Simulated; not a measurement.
# AlGaN2 (ordered alloy on wurtzite lattice): maximally localised Wannier functions

Aim: build maximally localised Wannier functions for AlGaN2 (ordered alloy on wurtzite lattice) from several sets of trial orbitals, and check spreads and centres, and how well the models interpolate the bands. Plan: PBE, anion s p, 6×6×4; PBE, anion s p, 6×6×2; PBE, anion s p, 12×12×4; PBE, anion p, 6×6×4; PBE, cation s and anion p, disentangled, 6×6×4; r2SCAN, anion s p, 6×6×4; r2SCAN, cation s and anion p, disentangled, 6×6×4; r2SCAN, anion p, 6×6×4; HSE06, anion s p, 6×6×4; HSE06, anion p, 6×6×4 (level, trial orbitals, Wannier mesh).

Method: plane waves, PAW.

1 further run of the same task is left out (it didn't finish).

## (1) Starting point

It takes space group P3m1 (No. 156, trigonal). The conventional cell has a = 3.143 Å, b = 3.143 Å, c = 5.093 Å, α = 90.00°, β = 90.00°, γ = 120.00°. Al (site symmetry 3m) is surrounded by 4 N at 1.89 to 1.90 Å. Around Ga (site symmetry 3m) lie 4 N at 1.93 to 1.96 Å. N (site symmetry 3m) is surrounded by 1 Al at 1.89 Å and 3 Ga at 1.93 Å. Around N (site symmetry 3m) lie 3 Al at 1.90 Å and 1 Ga at 1.96 Å.

Structure file:

```
CELL_PARAMETERS angstrom
3.14343 0.00000 0.00000
-1.57171 2.72229 0.00000
0.00000 0.00000 5.09298
ATOMIC_POSITIONS crystal
Al 0.33333 0.66667 0.99727
Ga 0.66667 0.33333 0.49927
N 0.33333 0.66667 0.36903
N 0.66667 0.33333 0.88442
```

The cell was relaxed beforehand with r2SCAN; those runs aren't shown.

## (2) PBE, anion s p, 6×6×4

Input file input.yaml:

```yaml
crystal:
  lattice:
    - [3.1434252264, 0.0, 0.0]
    - [-1.5717126132, 2.722286101, 0.0]
    - [0.0, 0.0, 5.0929780183]
  atoms:
    - { symbol: Al, position: [0.3333333333, 0.6666666667, -0.0027286698] }
    - { symbol: Ga, position: [0.6666666667, 0.3333333333, 0.4992736221] }
    - { symbol: "N", position: [0.3333333333, 0.6666666667, 0.3690348426] }
    - { symbol: "N", position: [0.6666666667, 0.3333333333, 0.8844202052] }
kpoints:
  mp_grid: { grid: [9, 9, 4] }
  band_path:
    path:
      - [[0.0, 0.0, 0.0], [0.5, -5.88338987263e-18, -3.407549765832e-18], [0.3333333333333, 0.3333333333333, -2.271699843888e-18], [0.0, 0.0, 0.0], [-2.741451179969e-36, 1.370725589985e-36, 0.5], [0.5, -5.558965728169e-18, 0.5], [0.3333333333333, 0.3333333333333, 0.5], [-2.741451179969e-36, 1.370725589985e-36, 0.5]]
      - [[0.5, -5.558965728169e-18, 0.5], [0.5, -5.88338987263e-18, -3.407549765832e-18]]
      - [[0.3333333333333, 0.3333333333333, 0.5], [0.3333333333333, 0.3333333333333, -2.271699843888e-18]]
    npoints: 10
hamiltonian:
  xc: pbe
scf:
  occupations: { method: fixed }
  n_extra_bands: 6
output:
  forces: false
  stress: false
  eigenvalues: true
  wannier:
    kmesh: [6, 6, 4]
    projections: [{ species: "N", l: s, shell: 2 }, { species: "N", l: p, shell: 2 }]
    minimise: true
    write_hr: true
    conv_tol: 1.0e-08
    max_iter: 3000
```

Command:

```console
$ dft run input.yaml --threads 4 --pin off --max-ram 3686MiB --backend cpu --events-out ev --progress --plain --runs-dir out
```

The program printed, shortened:

```text
Warning: RAYON_NUM_THREADS=4 ignored (pool sized by the plan → 4); use --threads N
scf.n_extra_bands = 6 over 13 filled bands (N_el = 26.0): the run solves 19 bands
[...]
Pseudopotentials: kind: paw
Pseudopotential: Al, paw, valence charge 3, recommended cutoff 420 eV (normal), Al.paw
Pseudopotential: Ga, paw, valence charge 13, recommended cutoff 420 eV (normal), Ga.paw
Pseudopotential: N, paw, valence charge 5, recommended cutoff 420 eV (normal), N.paw
Functional definition: PBE
[...]
Crystal: 4 atoms, lattice volume = 43.582 Å³
Basis set: ecut = 420 eV, 845 PW (Γ)
Bands: 19, of which v1, the nominal top of the filled ones, is band 13 counted from 1 (12 counted from 0)
Symmetry: 6 space group operations
[...]
the Wannier pass solved 26 of the 144 points of its mesh, and has the states at the others by symmetry: states obtained by the crystal's operations at points that were solved too leave a residual of 1.45e-13 eV (read by the count's bands and the next), within 5.56e-6 eV
SCF converged after 6 iterations
Free energy (F): -5092.114687 eV
[...]
E sigma→0 (E₀):  -5092.114687 eV
Fermi energy:    8.575258 eV
[...]
--- Band table (eV; the first three rows and the last of 43) ---
  k-point 0: bands = ["-7.1060", "-5.8260", "-4.6122", "-4.6122", "-4.3382", "-4.3382", "-3.5608", "1.9738", "7.4615", "7.4615", "8.4561", "8.5753", "8.5753", "11.4704", "14.1404", "18.3033", "19.1519", "19.1519", "20.4903"]
[...]
Wannier search: line search 1 of at most 3000: gauge-dependent spread (as the search counts it) 1.3267727 Å², largest recent change 6.3e-1 Å² and fall left 6.0e-3 Å² against conv_tol 1.0e-8 Å², 0 stops escaped
```

Run time: 2.5 s. Hardware: 4 threads of Arm Neoverse V1, shared host; peak memory 0.35 GiB.

wannier.win, as written (k points left out):

```
! dft wannier90 interface
! projections by site (counted from 0) and shell: 2 2S, 3 2S, 2 2P, 3 2P
! states of the run's bands (counted from 1): 1-2, 8-13
! their least projectability: 0.4075
num_bands = 8
num_wann  = 8
num_iter  = 2000
conv_tol = 1e-8
conv_window = 5
guiding_centres = true
write_hr = true

begin unit_cell_cart
Ang
  3.1434252264235267  0.0  0.0
  -1.5717126132117634  2.722286100979625  0.0
  0.0  0.0  5.0929780183
end unit_cell_cart

begin atoms_frac
Al  0.33333333333333326  0.6666666666666666  -0.0027286698
Ga  0.6666666666666666  0.3333333333333333  0.4992736221
N  0.33333333333333326  0.6666666666666666  0.3690348426
N  0.6666666666666666  0.3333333333333333  0.8844202052
end atoms_frac

mp_grid = 6 6 4
```

wannier.win names the bands that the functions span: 1-2, 8-13 (counted from 1; 13 are filled).

The head of wannier.spreads.toml:

```toml
omega_i_ang2 = 10.501691709742062
omega_d_ang2 = 0.021115147554187915
omega_od_ang2 = 0.7925585908929591
omega_total_ang2 = 11.315365448189208
least_projectability = 0.40752552704329603
b_vectors_match_mmn = true
n_iter = 34
converged = true
rejected_fitted_steps = 2
```

The functions (centres in Å, on-site energies from the top of the filled bands):

```
n       x      y      z  spread (Å²)  on-site (eV)  nearest atoms  distance (Å)
1  -0.287  1.649  2.090        1.453        -6.042             N3          0.39
2   1.572  0.907  3.793        1.206       -10.027             N4          0.71
3   0.000  1.815  1.625        1.512        -5.444             N3          0.25
4   0.287  1.649  2.090        1.453        -6.042             N3          0.39
5   0.000  2.146  2.090        1.453        -6.042             N3          0.39
6   1.345  1.038  4.503        1.412        -4.278             N4          0.26
7   1.799  1.038  4.503        1.412        -4.278             N4          0.26
8   1.572  0.645  4.503        1.412        -4.278             N4          0.26
```

The largest hoppings ⟨m, 0|H|n, R⟩, one of each Hermitian pair (signs follow the phases of the functions):

| m | n | R | distance (Å) | t (eV) |
| --- | --- | --- | --- | --- |
| 2 | 8 | 0 0 0 | 0.76 | 3.075 |
| 2 | 7 | 0 0 0 | 0.76 | -3.075 |
| 2 | 6 | 0 0 0 | 0.76 | -3.075 |
| 4 | 5 | 0 0 0 | 0.57 | -3.052 |
| 1 | 4 | 0 0 0 | 0.57 | -3.052 |
| 1 | 5 | 0 0 0 | 0.57 | -3.052 |
| 3 | 4 | 0 0 0 | 0.57 | 2.806 |
| 3 | 5 | 0 0 0 | 0.57 | 2.806 |
| 1 | 3 | 0 0 0 | 0.57 | 2.806 |
| 7 | 8 | 0 0 0 | 0.45 | 1.372 |
| 6 | 8 | 0 0 0 | 0.45 | 1.372 |
| 6 | 7 | 0 0 0 | 0.45 | -1.372 |
| 5 | 4 | 0 1 0 | 2.57 | -0.757 |
| 4 | 1 | 1 0 0 | 2.57 | -0.757 |

Interpolated bands at the corners of the path, eV from the top of the filled bands:

```csv
point,e1,e2,e3,e4,e5,e6,e7,e8
Γ,-15.68,-14.40,-6.60,-1.11,-1.11,-0.12,0.00,0.00
M,-14.65,-13.92,-6.10,-4.66,-3.86,-2.46,-2.09,-0.87
K,-14.58,-13.83,-5.15,-5.10,-4.05,-2.89,-2.66,-2.62
Γ,-15.68,-14.40,-6.60,-1.11,-1.11,-0.12,0.00,0.00
A,-15.19,-14.71,-4.21,-3.09,-0.92,-0.92,-0.21,-0.21
L,-14.62,-13.78,-6.56,-5.72,-1.95,-1.85,-1.63,-1.42
H,-14.57,-13.70,-6.09,-4.97,-4.19,-3.95,-1.30,-1.10
A,-15.19,-14.71,-4.21,-3.09,-0.92,-0.92,-0.21,-0.21
L,-14.62,-13.78,-6.56,-5.72,-1.95,-1.85,-1.63,-1.42
M,-14.65,-13.92,-6.10,-4.66,-3.86,-2.46,-2.09,-0.87
H,-14.57,-13.70,-6.09,-4.97,-4.19,-3.95,-1.30,-1.10
K,-14.58,-13.83,-5.15,-5.10,-4.05,-2.89,-2.66,-2.62
```

Along the path each interpolated band stays within 0.00, 0.00, 0.02, 0.03, 0.03, 0.05, 0.01, 0.01 eV of the nearest computed level, from the lowest band up.

## (3) PBE, anion s p, 6×6×2

input.yaml: that of step 2 with these lines changed.

```diff
@@ -28,3 +28,3 @@
   wannier:
-    kmesh: [6, 6, 4]
+    kmesh: [6, 6, 2]
     projections: [{ species: "N", l: s, shell: 2 }, { species: "N", l: p, shell: 2 }]
```

Command:

```console
$ dft run input.yaml --threads 4 --pin off --max-ram 3686MiB --backend cpu --events-out ev --progress --plain --runs-dir out
```

The program printed, shortened:

```text
Warning: RAYON_NUM_THREADS=4 ignored (pool sized by the plan → 4); use --threads N
scf.n_extra_bands = 6 over 13 filled bands (N_el = 26.0): the run solves 19 bands
[...]
[... 4 set-up lines as earlier in the session ...]
[...]
E sigma→0 (E₀):  -5092.114687 eV
Fermi energy:    8.575258 eV
[...]
--- Band table (eV; the first three rows and the last of 43) ---
  k-point 0: bands = ["-7.1060", "-5.8260", "-4.6122", "-4.6122", "-4.3382", "-4.3382", "-3.5608", "1.9738", "7.4615", "7.4615", "8.4561", "8.5753", "8.5753", "11.4704", "14.1404", "18.3033", "19.1519", "19.1519", "20.4903"]
[...]
Wannier search: line search 1 of at most 3000: gauge-dependent spread (as the search counts it) 1.3859139 Å², largest recent change 5.1e-1 Å² and fall left 7.4e-3 Å² against conv_tol 1.0e-8 Å², 0 stops escaped
```

Wall time 2.3 s (4 threads of Arm Neoverse V1, shared host); peak memory 0.34 GiB.

wannier.win names the bands that the functions span: 1-2, 8-13 (counted from 1; 13 are filled).

The head of wannier.spreads.toml:

```toml
omega_i_ang2 = 9.922398415557538
omega_d_ang2 = 0.01620907338362636
omega_od_ang2 = 0.832624593884311
omega_total_ang2 = 10.771232082825476
least_projectability = 0.4075255270616473
b_vectors_match_mmn = true
n_iter = 33
converged = true
rejected_fitted_steps = 0
```

The functions (centres in Å, on-site energies from the top of the filled bands):

```csv
n,x,y,z,spread (Å²),on-site (eV),nearest atoms,distance (Å)
1,0.288,1.649,2.093,1.421,-6.079,N3,0.40
2,1.572,0.907,3.807,1.084,-9.165,N4,0.70
3,0.000,1.815,1.609,1.426,-5.327,N3,0.27
4,-0.288,1.649,2.093,1.421,-6.079,N3,0.40
5,0.000,2.147,2.093,1.421,-6.079,N3,0.40
6,1.817,1.049,4.521,1.333,-4.567,N4,0.28
7,1.327,1.049,4.521,1.333,-4.567,N4,0.28
8,1.572,0.625,4.521,1.333,-4.567,N4,0.28
```

Along the path each interpolated band stays within 0.01, 0.00, 0.14, 0.21, 0.13, 0.20, 0.12, 0.06 eV of the nearest computed level, from the lowest band up.

## (4) PBE, anion s p, 12×12×4

input.yaml: that of step 3 with these lines changed.

```diff
@@ -28,3 +28,3 @@
   wannier:
-    kmesh: [6, 6, 2]
+    kmesh: [12, 12, 4]
     projections: [{ species: "N", l: s, shell: 2 }, { species: "N", l: p, shell: 2 }]
```

Command:

```console
$ dft run input.yaml --threads 4 --pin off --max-ram 3686MiB --backend cpu --events-out ev --progress --plain --runs-dir out
```

The program printed, shortened:

```text
Warning: RAYON_NUM_THREADS=4 ignored (pool sized by the plan → 4); use --threads N
scf.n_extra_bands = 6 over 13 filled bands (N_el = 26.0): the run solves 19 bands
[...]
[... 4 set-up lines as earlier in the session ...]
[...]
E sigma→0 (E₀):  -5092.114687 eV
Fermi energy:    8.575258 eV
[...]
--- Band table (eV; the first three rows and the last of 43) ---
  k-point 0: bands = ["-7.1060", "-5.8260", "-4.6122", "-4.6122", "-4.3382", "-4.3382", "-3.5608", "1.9738", "7.4615", "7.4615", "8.4561", "8.5753", "8.5753", "11.4704", "14.1404", "18.3033", "19.1519", "19.1519", "20.4903"]
[...]
Wannier search: line search 1 of at most 3000: gauge-dependent spread (as the search counts it) 1.3179522 Å², largest recent change 7.0e-1 Å² and fall left 2.2e-3 Å² against conv_tol 1.0e-8 Å², 0 stops escaped
```

Wall time 4 s (4 threads of Arm Neoverse V1, shared host); peak memory 0.41 GiB.

wannier.win names the bands that the functions span: 1-2, 8-13 (counted from 1; 13 are filled).

The head of wannier.spreads.toml:

```toml
omega_i_ang2 = 10.918865848355267
omega_d_ang2 = 0.02075995821994295
omega_od_ang2 = 0.7606410358990932
omega_total_ang2 = 11.700266842474303
least_projectability = 0.4059601227990415
b_vectors_match_mmn = true
n_iter = 33
converged = true
rejected_fitted_steps = 0
```

The functions (centres in Å, on-site energies from the top of the filled bands):

```csv
n,x,y,z,spread (Å²),on-site (eV),nearest atoms,distance (Å)
1,-0.280,1.653,2.090,1.523,-6.012,N3,0.39
2,1.572,0.907,3.795,1.229,-9.963,N4,0.71
3,0.000,1.815,1.623,1.551,-5.534,N3,0.26
4,0.280,1.653,2.090,1.523,-6.012,N3,0.39
5,0.000,2.138,2.090,1.523,-6.012,N3,0.39
6,1.347,1.037,4.502,1.450,-4.300,N4,0.26
7,1.797,1.037,4.502,1.450,-4.300,N4,0.26
8,1.572,0.648,4.502,1.450,-4.300,N4,0.26
```

Along the path each interpolated band stays within 0.00, 0.00, 0.02, 0.03, 0.01, 0.03, 0.01, 0.01 eV of the nearest computed level, from the lowest band up.

[end of part 1 of 3]
